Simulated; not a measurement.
# NaI: a closer look at a trial structure

The task, for NaI: repeat the electronic structure at other levels of theory.

Method: DFT PBE, scalar-relativistic, plane waves, PAW, unless a step names another level.

2 further runs of the same task are left out: 1 that didn't finish, 1 set aside as unsound or not needed.

## (1) The structure to begin with

Symmetry: Fm-3m, No. 225, cubic system. The conventional cell has a = 6.522 Å, b = 6.522 Å, c = 6.522 Å, α = 90.00°, β = 90.00°, γ = 90.00°. Na (site symmetry m-3m) is surrounded by 6 I at 3.26 Å. I (site symmetry m-3m) has 6 Na at 3.26 Å as nearest neighbours.

Structure file:

```
Na I
1.0
     0.00000    3.26121    3.26121
     3.26121    0.00000    3.26121
     3.26121    3.26121    0.00000
Na I
1 1
Direct
  0.00000 0.00000 0.00000
  0.50000 0.50000 0.50000
```

It is the end of an earlier relaxation with the same method, from a distorted copy of a database structure. At a tolerance of 0.02 Å it has space group Fm-3m (No. 225); it has 34.68 Å³/atom, an uncorrected energy of -1.28 eV/atom over the elements and, on its mesh, gap 3.58 eV.

## (2) The same geometry with r2SCAN

input.yaml

```yaml
crystal:
  lattice:
    - [0.0, 3.2612084353, 3.2612084353]
    - [3.2612084353, 0.0, 3.2612084353]
    - [3.2612084353, 3.2612084353, 0.0]
  atoms:
    - { symbol: Na, position: [0.0, 0.0, 0.0] }
    - { symbol: I, position: [0.5, 0.5, 0.5] }
basis:
  ecutwfc: 500
kpoints:
  mp_grid: { grid: [6, 6, 6] }
  band_path:
    path:
      - [[0.0, 0.0, 0.0], [0.5, 0.0, 0.5], [0.625, 0.25, 0.625]]
      - [[0.375, 0.375, 0.75], [0.0, 0.0, 0.0], [0.5, 0.5, 0.5], [0.5, 0.25, 0.75], [0.5, 0.0, 0.5]]
    npoints: 14
hamiltonian:
  xc: r2scan
scf:
  occupations: { method: gaussian, width: 0.02 }
  n_extra_bands: 6
output:
  forces: true
  stress: true
  eigenvalues: true
  populations: true
  dos: { projected: true, de: 0.02, nscf_kmesh: { grid: [9, 9, 9] } }
  bader: true
  write_density: true
  write_potential: true
  elf: true
  volumetric_format: npy
```

Started as:

```console
$ dft run input.yaml --threads 1 --pin off --max-ram 2560MiB --backend cpu --events-out ev --progress --plain --runs-dir out
```

Log:

```text
Warning: RAYON_NUM_THREADS=1 ignored (pool sized by the plan → 1); use --threads N
scf.n_extra_bands = 6 over 13 filled bands (N_el = 26.0): the run solves 19 bands
Engine: dft, aarch64-unknown-linux-gnu
Pseudopotentials: kind: paw
Pseudopotential: Na, paw, valence charge 9, recommended cutoff 500 eV (meta_gga), Na.paw
Pseudopotential: I, paw, valence charge 17, recommended cutoff 500 eV (meta_gga), I.paw
Functional definition: r2SCAN
  parameter k0 = 0.174
  parameter k1 = 0.065
  parameter a1 = 4.9479
  exchange = r2scan_x(k0 = k0, k1 = k1, a1 = a1)
  correlation = r2scan_c
Crystal: 2 atoms, lattice volume = 69.369 Å³
Basis set: ecut = 500 eV, 1807 PW (Γ), exchange–correlation on 144×144×144 points (64 copies of the dense FFT grid, shifted against one another)
Bands: 19, of which v1, the nominal top of the filled ones, is band 13 counted from 1 (12 counted from 0)
Symmetry: 48 space group operations
Space group: Fm-3m (ITA 225), of the structure as read, at distance tolerance 4.1e-5 Å
k-points: 16 of 216
Non-local potential: Na, projectors of the file, l = 0: 3, l = 1: 2, l = 2: 1
Non-local potential: I, projectors of the file, l = 0: 2, l = 1: 2, l = 2: 2, l = 3: 2
PAW form: soft (Blöchl's): semilocal exchange-correlation on the pseudo side does not see the compensation charge
PAW frozen core: Na, regenerated for the run's functional (the file was generated under x = pbe(κ = 0.804, μ = 0.2195149727645171), c = pbe(β = 0.06672455060314922))
PAW frozen core: I, regenerated for the run's functional (the file was generated under x = pbe(κ = 0.804, μ = 0.2195149727645171), c = pbe(β = 0.06672455060314922))
PAW one-centre angular grid: Na, 302 points (default); XC on 339 of its mesh's 2595 points in the sphere
PAW one-centre angular grid: I, 590 points (default); XC on 160 Gauss nodes
Initial density: superposition of atomic densities (neutral atoms: chi_scale 0, normalization atom), corrected by the library's trained network
Initial wavefunctions: pseudopotential atomic-orbital guess
Functional: x = r2scan, c = r2scan; τ floored in thin density (d = 2e-4 eV/Å³)
SCF iter   1: F=—  HF=-9019.599537 eV  |F-HF|=—  |Δ(HF+E_count)|=         —  Δρ=5.20e-3  dr2=9.02e-3  dr2_τ=5.28e-4  ethr=1.77e-3  ⟨swp⟩=5.9  Hψ=1621  notcnv=0
preconditioner: auto → none  [insulator: Δε(μ)=4.340 eV  Ē_g=12.521 eV  σ=0.020 eV  W_gap=1.00  n_scr=14 (ndim 8)  ℏωp=12.6 eV  f_vac=0.080  D(μ)=0.00/eV (n_scr^D=0)  ε∞_Penn≈2.0]
SCF iter   2: F=—  HF=-9019.601853 eV  |F-HF|=—  |Δ(HF+E_count)|=   2.32e-3  Δρ=1.14e-3  dr2=6.59e-4  dr2_τ=2.03e-4  ethr=3.47e-5  ⟨swp⟩=2.9  Hψ=760  notcnv=0  defer=25
SCF iter   3: F=—  HF=-9019.602055 eV  |F-HF|=—  |Δ(HF+E_count)|=   2.01e-4  Δρ=3.24e-4  dr2=6.68e-5  dr2_τ=4.51e-6  ethr=2.54e-6  ⟨swp⟩=2.0  Hψ=558  notcnv=0  defer=25
SCF iter   4: F=—  HF=-9019.602079 eV  |F-HF|=—  |Δ(HF+E_count)|=   2.38e-5  Δρ=1.66e-4  dr2=1.01e-5  dr2_τ=1.60e-6  ethr=2.57e-7  ⟨swp⟩=2.0  Hψ=343  notcnv=0  defer=25
SCF iter   5: F=—  HF=-9019.602096 eV  |F-HF|=—  |Δ(HF+E_count)|=   1.75e-5  Δρ=2.25e-5  dr2=2.66e-7  dr2_τ=9.58e-9  ethr=3.88e-8  ⟨swp⟩=2.0  Hψ=487  notcnv=0  defer=25
SCF iter   6: F=-9019.602096 eV  HF=-9019.602096 eV  |F-HF|=1.25e-8  |Δ(HF+E_count)|=   1.37e-7  Δρ=3.29e-6  dr2=1.57e-8  dr2_τ=1.23e-10  ethr=3.85e-10  ⟨swp⟩=12.6  Hψ=2059  notcnv=0
SCF 1 converged in 6 iterations: F = -9019.602096 eV  dr2 = 1.57e-8
NSCF: frozen V_eff on 86 k-points
NSCF: frozen V_eff on 35 k-points
SCF converged after 6 iterations
Free energy (F): -9019.602096 eV
Harris-Foulkes:  -9019.602096 eV  (|F-HF|=1.25e-8)
Internal energy: -9019.602096 eV  (E = F + TS)
E sigma→0 (E₀):  -9019.602096 eV
Fermi energy:    4.677384 eV
--- Per-component energies (eV) ---
  E_band       = -645.855256
  E_kinetic    = 309.474459
  E_local      = -3381.152954  (includes V_loc(G=0)·N_el)
  E_nonlocal   = 25.868621
  E_hartree    = 1532.020255
  E_xc         = -157.765158
  E_vxc        = -195.150245  (∫ρ·V_xc dr)
  E_paw        = -5107.419713  (= ΣΔE_a)
  E_vpaw       = -482.211164  (= ΣTr[D̂ρ^β])
  E_aug_tail   = -0.000033  (compensation charges beyond the density's cutoff)
  E_vtau       = 13.268547  (kinetic-family band-sum trace: ∫τ·v_τ [+ j·A + Jᵃ·Aᵃ] dr)
  E_ewald      = -2240.674359
  E_core_change = 0.046786  (= ΣΔE_core)
  E_smearing   = -0.000000  (= −TS)
  E_closure    = -0.000000  (closes the sum)
  Σ components = -9019.602096   (vs F -9019.602096, Δ=0.00e0)
--- Forces (eV/Å), atoms counted from 1 ---
  atom   1  Na    -0.00000000     0.00000000    -0.00000000
  atom   2  I      0.00000000    -0.00000000    -0.00000000
  max |Σ_I F_I| component: 6.48e-29 eV/Å
--- Stress (GPa, compression-positive) ---
       -0.455477       0.000000       0.000000
        0.000000      -0.455477       0.000000
       -0.000000      -0.000000      -0.455477
  P = ⅓ Tr σ = -0.4555 GPa (-4.555 kbar)
--- Band table (eV; the first three rows and the last of 16) ---
  k-point 0: bands = ["-50.2689", "-41.3805", "-41.3805", "-41.3759", "-41.3759", "-41.3759", "-20.6741", "-20.6741", "-20.6741", "-8.7830", "2.4971", "2.4971", "2.4971", "6.8576", "11.0343", "11.0343", "11.0343", "12.9130", "12.9130"]
  k-point 1: bands = ["-50.2689", "-41.3804", "-41.3804", "-41.3759", "-41.3758", "-41.3758", "-20.6752", "-20.6741", "-20.6741", "-8.7095", "1.8142", "2.4233", "2.4233", "7.6302", "10.5396", "11.2356", "11.2356", "12.4109", "12.4109"]
  k-point 2: bands = ["-50.2688", "-41.3804", "-41.3804", "-41.3758", "-41.3758", "-41.3758", "-20.6775", "-20.6742", "-20.6742", "-8.5542", "0.8084", "2.2848", "2.2848", "8.2239", "10.8273", "10.8273", "11.1840", "13.4327", "13.4734"]
  k-point 15: bands = ["-50.2688", "-41.3805", "-41.3804", "-41.3759", "-41.3757", "-41.3756", "-20.6769", "-20.6760", "-20.6756", "-8.3864", "0.8687", "1.4220", "1.6480", "8.5399", "9.5477", "11.6770", "11.8304", "14.9369", "15.7680"]
--- Löwdin populations: 2 sites ---
  site symbol       q [e]
     0     Na      8.3436
     1      I     17.6190
  spilling = 0.001436 (of n_electrons = 26.000000)
--- Bader charges: 2 sites ---
  site symbol  charge [e]  shift [e]
     0     Na      0.8756     0.0000
     1      I     -0.8756     0.0000
  estimated error of the sums over rays = 4.5e-5 e
```

It took 32 s on 1 thread of Arm Neoverse N1, shared host; peak memory 0.5 GiB.

Per atom:

```csv
atom,Löwdin electrons,Bader charge (e),Bader volume (Å³)
Na1,8.34,+0.88,10.7
I2,17.62,-0.88,58.7
```

bands.tsv at the labelled points (eV, zero at the valence-band top; the bands nearest the gap):

```tsv
point	band 11	band 12	band 13	band 14	band 15	band 16	band 17
Γ	0.00	0.00	0.00	4.36	8.54	8.54	8.54
X	-1.86	-0.73	-0.73	5.19	6.10	10.57	12.13
U	-1.60	-1.29	-0.59	5.88	7.27	9.31	9.90
K	-1.60	-1.29	-0.59	5.88	7.27	9.31	9.90
Γ	0.00	0.00	0.00	4.36	8.54	8.54	8.54
L	-2.10	-0.28	-0.28	5.69	8.07	8.07	9.57
W	-1.37	-1.37	-0.89	6.51	8.05	8.05	8.60
X	-1.86	-0.73	-0.73	5.19	6.10	10.57	12.13
```

Highest filled and lowest empty level along the path:

```
distance (1/Å)  highest filled (eV)  lowest empty (eV)
          0.00                 0.00               4.36
          0.28                -0.16               5.19
          0.55                -0.47               5.95
          0.83                -0.70               5.31
          1.01                -0.73               5.22
          1.11                -0.70               5.37
          1.21                -0.65               5.61
          1.30                -0.59               5.88
          1.52                -0.40               6.57
          1.81                -0.15               6.30
          2.11                -0.02               4.91
          2.39                 0.00               4.41
          2.62                -0.08               5.21
          2.86                -0.20               5.72
          3.10                -0.27               5.69
          3.31                -0.31               5.93
          3.50                -0.47               6.73
          3.70                -0.74               6.58
          3.88                -0.89               6.48
          4.01                -0.84               5.99
          4.15                -0.78               5.47
          4.29                -0.73               5.21
```

States per cell in windows of 1 eV, from dos.tsv and pdos.tsv (zero at the valence-band top):

```csv
from,to,total,Na 3s,I 5p
-2,-1,2.31,0.21,2.07
-1,0,3.64,0.02,3.59
0,1,0.02,0.00,0.02
1,2,0.00,0.00,0.00
2,3,0.00,0.00,0.00
3,4,0.00,0.00,0.00
4,5,0.02,0.02,0.00
5,6,0.61,0.38,0.04
6,7,1.67,0.57,0.08
7,8,1.78,0.25,0.05
8,9,2.24,0.18,0.04
9,10,1.69,0.13,0.03
```

Below -2 eV lie 20 or so more states.

Axes a, b and c in the maps are those of this run's conventional cell (a, b, c = 6.522, 6.522, 6.522 Å).

Density in a lattice plane of the grid's cell (edges 6.52 and 6.52 Å, at 0.000 of the third edge), which holds Na and I.

Values in e/Å³, 12 rows by 12 columns:
```
 3.81  0.55  0.04  0.09  0.39  1.47  5.66  1.49  0.39  0.09  0.04  0.53
 0.08  0.04  0.02  0.05  0.15  0.39  0.57  0.39  0.15  0.05  0.02  0.04
 0.13  0.09  0.05  0.03  0.05  0.09  0.13  0.09  0.05  0.03  0.05  0.09
 0.57  0.39  0.15  0.05  0.02  0.04  0.08  0.04  0.02  0.05  0.15  0.39
 5.66  1.47  0.39  0.09  0.04  0.55  3.81  0.53  0.04  0.09  0.39  1.49
19.11  5.66  0.57  0.13  0.08  3.81 20.75  3.81  0.08  0.13  0.57  5.66
 5.66  1.49  0.39  0.09  0.04  0.53  3.81  0.55  0.04  0.09  0.39  1.47
 0.57  0.39  0.15  0.05  0.02  0.04  0.08  0.04  0.02  0.05  0.15  0.39
 0.13  0.09  0.05  0.03  0.05  0.09  0.13  0.09  0.05  0.03  0.05  0.09
 0.08  0.04  0.02  0.05  0.15  0.39  0.57  0.39  0.15  0.05  0.02  0.04
 3.81  0.53  0.04  0.09  0.39  1.49  5.66  1.47  0.39  0.09  0.04  0.55
20.75  3.81  0.08  0.13  0.57  5.66 19.11  5.66  0.57  0.13  0.08  3.81
```
Columns run along the first of these edges and rows up along the second, over one cell in 12 and 12 even steps from the bottom left corner. Atoms in the plane (fractional): Na at (0.00, 0.00), Na at (0.50, 0.50), I at (0.00, 0.50), I at (0.50, 0.00).

ELF in the same plane.

Ten even steps from '0' (0.01) to '9' (0.81):
```
567201799753235799710276
663001699876567899610036
000000479998889997400000
000000137999999973100010
877520002577877520002577
999973100000001000137999
889997400000000000479998
567899610036663001699876
235799710276567201799753
924789810474147401898742
235799710276567201799753
567899610036663001699876
889997400000000000479998
999973100010000000137999
877520002577877520002577
001000137999999973100000
000000479998889997400000
663001699876567899610036
567201799753235799710276
147401898742924789810474
```
Columns run along the first of these edges and rows up along the second, over one cell in 24 and 20 even steps from the bottom left corner. Atoms in the plane (fractional): Na at (0.00, 0.00), Na at (0.50, 0.50), I at (0.00, 0.50), I at (0.50, 0.00).

Both are smooth fields of the valence electrons: close to the nuclei they are not physical.

The highest ELF values outside the cores: 0.81 on the I–Na line, 1.3 Å from I.

## (3) Seeking the band edges over the whole zone (r2SCAN)

input.yaml

```yaml
crystal:
  lattice:
    - [0.0, 3.2612084353, 3.2612084353]
    - [3.2612084353, 0.0, 3.2612084353]
    - [3.2612084353, 3.2612084353, 0.0]
  atoms:
    - { symbol: Na, position: [0.0, 0.0, 0.0] }
    - { symbol: I, position: [0.5, 0.5, 0.5] }
basis:
  ecutwfc: 500
kpoints:
  mp_grid: { grid: [6, 6, 6] }
  band_path: { path: [VBM, CBM], npoints: 2 }
hamiltonian:
  xc: r2scan
scf:
  occupations: { method: gaussian, width: 0.02 }
output:
  forces: false
  stress: false
  eigenvalues: true
checkpoint:
  read: start.run
  write: ck
  compress: false
  write_wavefunctions: false
  write_every: 100000
```

Started as:

```console
$ dft run input.yaml --threads 1 --pin off --max-ram 2560MiB --backend cpu --events-out ev --progress --plain --runs-dir out
```

Log:

```text
[... 45 lines left out ...]
SCF converged after 3 iterations
Free energy (F): -9019.602096 eV
Harris-Foulkes:  -9019.602096 eV  (|F-HF|=6.91e-11)
Internal energy: -9019.602096 eV  (E = F + TS)
E sigma→0 (E₀):  -9019.602096 eV
Fermi energy:    4.677307 eV
--- Per-component energies (eV) ---
  E_band       = -645.859242
  E_kinetic    = 309.474795
  E_local      = -3381.156975  (includes V_loc(G=0)·N_el)
  E_nonlocal   = 25.869021
  E_hartree    = 1532.023841
  E_xc         = -157.765394
  E_vxc        = -195.150600  (∫ρ·V_xc dr)
  E_paw        = -5107.419778  (= ΣΔE_a)
  E_vpaw       = -482.211622  (= ΣTr[D̂ρ^β])
  E_aug_tail   = -0.000033  (compensation charges beyond the density's cutoff)
  E_vtau       = 13.268587  (kinetic-family band-sum trace: ∫τ·v_τ [+ j·A + Jᵃ·Aᵃ] dr)
  E_ewald      = -2240.674359
  E_core_change = 0.046786  (= ΣΔE_core)
  E_smearing   = -0.000000  (= −TS)
  E_closure    = 0.000000  (closes the sum)
  Σ components = -9019.602096   (vs F -9019.602096, Δ=0.00e0)
--- Band table (eV; the first three rows and the last of 16) ---
  k-point 0: bands = ["-50.2689", "-41.3808", "-41.3808", "-41.3762", "-41.3762", "-41.3762", "-20.6741", "-20.6741", "-20.6741", "-8.7832", "2.4969", "2.4969", "2.4969", "6.8576", "11.0343", "11.0343", "11.0343"]
  k-point 1: bands = ["-50.2689", "-41.3808", "-41.3808", "-41.3762", "-41.3762", "-41.3762", "-20.6752", "-20.6741", "-20.6741", "-8.7097", "1.8141", "2.4232", "2.4232", "7.6302", "10.5396", "11.2355", "11.2355"]
  k-point 2: bands = ["-50.2688", "-41.3808", "-41.3808", "-41.3761", "-41.3761", "-41.3761", "-20.6775", "-20.6742", "-20.6742", "-8.5543", "0.8083", "2.2847", "2.2847", "8.2239", "10.8273", "10.8273", "11.1840"]
  k-point 15: bands = ["-50.2688", "-41.3808", "-41.3807", "-41.3762", "-41.3760", "-41.3759", "-20.6769", "-20.6760", "-20.6756", "-8.3866", "0.8686", "1.4219", "1.6479", "8.5399", "9.5476", "11.6769", "11.8303"]
```

Wall time 10 s (1 thread of Arm Neoverse N1, shared host); peak memory 0.42 GiB.

start.run is the saved state of the run that this one goes on from.

## (4) Levels beside the edges (r2SCAN)

input.yaml

```yaml
crystal:
  lattice:
    - [0.0, 3.2612084353, 3.2612084353]
    - [3.2612084353, 0.0, 3.2612084353]
    - [3.2612084353, 3.2612084353, 0.0]
  atoms:
    - { symbol: Na, position: [0.0, 0.0, 0.0] }
    - { symbol: I, position: [0.5, 0.5, 0.5] }
basis:
  ecutwfc: 500
kpoints:
  mp_grid: { grid: [6, 6, 6] }
hamiltonian:
  xc: r2scan
scf:
  occupations: { method: gaussian, width: 0.02 }
output:
  forces: false
  stress: false
  eigenvalues: true
  eigenstates:
    kpoints:
      - [0.0, 0.0, 0.0]
      - [0.0, 0.010380749, 0.010380749]
      - [0.0, -0.010380749, -0.010380749]
      - [0.010380749, 0.0, 0.010380749]
      - [-0.010380749, 0.0, -0.010380749]
      - [0.010380749, 0.010380749, 0.0]
      - [-0.010380749, -0.010380749, 0.0]
      - [0.007340298, 0.007340298, 0.014680596]
      - [-0.007340298, -0.007340298, -0.014680596]
      - [0.007340298, 0.014680596, 0.007340298]
      - [-0.007340298, -0.014680596, -0.007340298]
      - [0.014680596, 0.007340298, 0.007340298]
      - [-0.014680596, -0.007340298, -0.007340298]
      - [0.011986656, 0.011986656, 0.011986656]
      - [-0.011986656, -0.011986656, -0.011986656]
      - [0.0, 0.0, 0.0]
      - [0.0, 0.010380749, 0.010380749]
      - [0.0, -0.010380749, -0.010380749]
      - [0.010380749, 0.0, 0.010380749]
      - [-0.010380749, 0.0, -0.010380749]
      - [0.010380749, 0.010380749, 0.0]
      - [-0.010380749, -0.010380749, 0.0]
      - [0.007340298, 0.007340298, 0.014680596]
      - [-0.007340298, -0.007340298, -0.014680596]
      - [0.007340298, 0.014680596, 0.007340298]
      - [-0.007340298, -0.014680596, -0.007340298]
      - [0.014680596, 0.007340298, 0.007340298]
      - [-0.014680596, -0.007340298, -0.007340298]
      - [0.011986656, 0.011986656, 0.011986656]
      - [-0.011986656, -0.011986656, -0.011986656]
    e_range: [-5.860641, 5.860641]
checkpoint:
  read: start.run
  write: ck
  compress: false
  write_wavefunctions: false
  write_every: 100000
```

Started as:

```console
$ dft run input.yaml --threads 1 --pin off --max-ram 2560MiB --backend cpu --events-out ev --progress --plain --runs-dir out
```

Log:

```text
Warning: RAYON_NUM_THREADS=1 ignored (pool sized by the plan → 1); use --threads N
[... 10 set-up lines as earlier in the session ...]
Crystal: 2 atoms, lattice volume = 69.369 Å³
Basis set: ecut = 500 eV, 1807 PW (Γ), exchange–correlation on 144×144×144 points (64 copies of the dense FFT grid, shifted against one another)
Bands: 17, of which v1, the nominal top of the filled ones, is band 13 counted from 1 (12 counted from 0)
[... 2 set-up lines as earlier in the session ...]
k-points: 16 of 216
[... 7 set-up lines as earlier in the session ...]
Initial density: read from a saved state, or passed on in memory by an earlier SCF of this step, an earlier step, the calling program or the single point that the run made first
Stability of the state it starts from, as read at its close in the unpolarized treatment: not read negative (Ritz values of 1 − χ₀K, real part plus size of imaginary part, from 0.93 to 1.6, by its mixing steps under the symmetry group of the SCF that read it)
[... 2 set-up lines as earlier in the session ...]
iter 1 solved again at ethr=1.17e-6 eV; its pass at ethr=3.10e-3 eV (dr2=3.03e-4 eV) is discarded
SCF iter   1: F=—  HF=-9019.602087 eV  |F-HF|=—  |Δ(HF+E_count)|=         —  Δρ=4.02e-6  dr2=1.92e-8  dr2_τ=6.08e-10  ethr=1.17e-6  ⟨swp⟩=3.0  Hψ=2167  notcnv=0
eigensolver tolerance schedule: the retry pair's looser diagonalisation over-reported the residual by 15814.05 of it (diagonalisation noise at an unbounded share of the residual, at the tolerance the schedule requests for it); recorded, not acted on — ethr = c·dr2/N_el stays at c = 1.0e-1
preconditioner: auto → none  [insulator: Δε(μ)=4.361 eV  Ē_g=11.267 eV  σ=0.020 eV  W_gap=1.00  n_scr=14 (ndim 8)  ℏωp=12.6 eV  f_vac=0.083  D(μ)=0.00/eV (n_scr^D=0)  ε∞_Penn≈2.3]
SCF iter   2: F=—  HF=-9019.602096 eV  |F-HF|=—  |Δ(HF+E_count)|=   8.88e-6  Δρ=1.17e-6  dr2=3.85e-10  dr2_τ=3.51e-10  ethr=7.37e-11  ⟨swp⟩=5.7  Hψ=1134  notcnv=0
SCF iter   3: F=-9019.602096 eV  HF=-9019.602096 eV  |F-HF|=6.91e-11  |Δ(HF+E_count)|=  2.04e-10  Δρ=5.84e-7  dr2=8.08e-11  dr2_τ=1.51e-11  ethr=1.48e-12  ⟨swp⟩=1.0  Hψ=812  notcnv=0
SCF 1 converged in 3 iterations: F = -9019.602096 eV  dr2 = 8.08e-11
NSCF: frozen V_eff on 30 k-points
SCF converged after 3 iterations
Free energy (F): -9019.602096 eV
Harris-Foulkes:  -9019.602096 eV  (|F-HF|=6.91e-11)
Internal energy: -9019.602096 eV  (E = F + TS)
E sigma→0 (E₀):  -9019.602096 eV
Fermi energy:    4.677307 eV
--- Per-component energies (eV) ---
  E_band       = -645.859242
  E_kinetic    = 309.474795
  E_local      = -3381.156975  (includes V_loc(G=0)·N_el)
  E_nonlocal   = 25.869021
  E_hartree    = 1532.023841
  E_xc         = -157.765394
  E_vxc        = -195.150600  (∫ρ·V_xc dr)
  E_paw        = -5107.419778  (= ΣΔE_a)
  E_vpaw       = -482.211622  (= ΣTr[D̂ρ^β])
  E_aug_tail   = -0.000033  (compensation charges beyond the density's cutoff)
  E_vtau       = 13.268587  (kinetic-family band-sum trace: ∫τ·v_τ [+ j·A + Jᵃ·Aᵃ] dr)
  E_ewald      = -2240.674359
  E_core_change = 0.046786  (= ΣΔE_core)
  E_smearing   = -0.000000  (= −TS)
  E_closure    = 0.000000  (closes the sum)
  Σ components = -9019.602096   (vs F -9019.602096, Δ=0.00e0)
--- Band table (eV; the first three rows and the last of 16) ---
  k-point 0: bands = ["-50.2689", "-41.3808", "-41.3808", "-41.3762", "-41.3762", "-41.3762", "-20.6741", "-20.6741", "-20.6741", "-8.7832", "2.4969", "2.4969", "2.4969", "6.8576", "11.0343", "11.0343", "11.0343"]
  k-point 1: bands = ["-50.2689", "-41.3808", "-41.3808", "-41.3762", "-41.3762", "-41.3762", "-20.6752", "-20.6741", "-20.6741", "-8.7097", "1.8141", "2.4232", "2.4232", "7.6302", "10.5396", "11.2355", "11.2355"]
  k-point 2: bands = ["-50.2688", "-41.3808", "-41.3808", "-41.3761", "-41.3761", "-41.3761", "-20.6775", "-20.6742", "-20.6742", "-8.5543", "0.8083", "2.2847", "2.2847", "8.2239", "10.8273", "10.8273", "11.1840"]
  k-point 15: bands = ["-50.2688", "-41.3808", "-41.3807", "-41.3762", "-41.3760", "-41.3759", "-20.6769", "-20.6760", "-20.6756", "-8.3866", "0.8686", "1.4219", "1.6479", "8.5399", "9.5476", "11.6769", "11.8303"]
```

Wall time 8.9 s (1 thread of Arm Neoverse N1, shared host); peak memory 0.42 GiB.

The search puts the valence top at k = (0.000, 0.000, 0.000) and the conduction bottom at (0.000, 0.000, 0.000), 4.36 eV apart.

Effective masses from the curvature, by central differences over 0.02 1/Å, in electron masses along Cartesian directions (n/a: flat, of the wrong sign, or not an extremum):

```csv
carrier,band,x,y,z,[110],[101],[011],[111]
hole,13,1.66,1.66,1.66,8.35,8.35,8.35,3.56
hole,12,1.66,1.66,1.66,1.66,1.66,1.66,3.56
hole,11,0.43,0.43,0.43,0.35,0.35,0.35,0.34
electron,14,0.29,0.29,0.29,0.29,0.29,0.29,0.29
```

Spin-orbit coupling is left out. With atoms this heavy it splits and remixes the bands at the edges, so these masses, of holes above all, would change.

(Part 1 of 2 ends here.)
